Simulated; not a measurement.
Write a Python script for the Python package of the program (0.2.0) that makes an atomisation energy of CH7GeNS, SMILES N[CH2][GeH2][SH]. Level of theory (for the species named): B3LYP, def2-SVP basis, multiplicity 1.

| atom | x (Å) | y (Å) | z (Å) |
| --- | --- | --- | --- |
| N | -1.8916 | -0.1537 | 0.2933 |
| C | -0.5720 | -0.7252 | 0.0524 |
| Ge | 0.8098 | 0.6530 | 0.1347 |
| S | 2.7927 | -0.2720 | -0.2424 |
| H | -1.8851 | 0.3087 | 1.2313 |
| H | -2.0659 | 0.5885 | -0.4225 |
| H | -0.5505 | -1.2012 | -0.9505 |
| H | -0.3573 | -1.5007 | 0.8175 |
| H | 0.8017 | 1.3090 | 1.5389 |
| H | 0.5277 | 1.7295 | -0.9441 |
| H | 2.3905 | -0.7359 | -1.5087 |

Script `ch7gens_tae.py`:
```python
"""Energy to split CH7GeNS into its atoms."""

from collections import Counter

import dft as az


def total_energy(molecule, charge=0, unpaired=0):
    calc = (
        molecule.calculation()
        .basis(gaussian="def2-SVP")
        .functional("b3lyp")
        .scf(lower_state_search="standard")
    )
    if charge:
        calc = calc.charge(charge)
    if unpaired:
        calc = calc.spin("collinear", total=unpaired)
    return calc.run(threads=1, pin="off").report["free_energy_ev"]

molecule = (
    az.Crystal.molecule()
    .atom("N", [-1.8916, -0.1537, 0.2933])
    .atom("C", [-0.572, -0.7252, 0.0524])
    .atom("Ge", [0.8098, 0.653, 0.1347])
    .atom("S", [2.7927, -0.272, -0.2424])
    .atom("H", [-1.8851, 0.3087, 1.2313])
    .atom("H", [-2.0659, 0.5885, -0.4225])
    .atom("H", [-0.5505, -1.2012, -0.9505])
    .atom("H", [-0.3573, -1.5007, 0.8175])
    .atom("H", [0.8017, 1.309, 1.5389])
    .atom("H", [0.5277, 1.7295, -0.9441])
    .atom("H", [2.3905, -0.7359, -1.5087])
)

# Hund ground states
unpaired = {"N": 3, "C": 2, "Ge": 2, "S": 2, "H": 1}
counts = Counter(site.symbol for site in molecule.cartesian_sites)
atom_energy = {s: total_energy(az.Crystal.molecule().atom(s, (0, 0, 0)), 0, unpaired[s]) for s in counts}
whole = total_energy(molecule, 0, 0)
for s, e in atom_energy.items():
    print(f"{s:2s} x{counts[s]}  {e:14.5f} eV")
print(f"CH7GeNS: {whole:.5f} eV")
split = sum(counts[s] * e for s, e in atom_energy.items()) - whole
print(f"atomisation energy (no zero-point term): {96.485332 * split:.1f} kJ/mol, {split / sum(counts.values()):.3f} eV an atom")
```

```console
$ python ch7gens_tae.py
N  x1     -1484.04864 eV
C  x1     -1028.97301 eV
Ge x1    -56509.99329 eV
S  x1    -10830.00002 eV
H  x7       -13.63995 eV
CH7GeNS: -69984.29254 eV
atomisation energy (no zero-point term): 3454.0 kJ/mol, 3.254 eV an atom
```

3454.0 kJ/mol from the electronic energies, without the zero-point term.

Reading the output:
- These settings explore the input space; basis and method may be short of convergence.
- The geometry is a force-field or estimated start, not a minimum of this method, and the basis set is short of its limit. All parts are taken at fixed geometry, without zero-point energy.
- b3lyp holds the VWN-RPA fit, as in Gaussian; the form of ORCA and Turbomole is b3lyp5.
- Hardware and time: 6.6 s on 1 thread of Arm Neoverse V1 (shared host), peak memory 0.31 GiB.
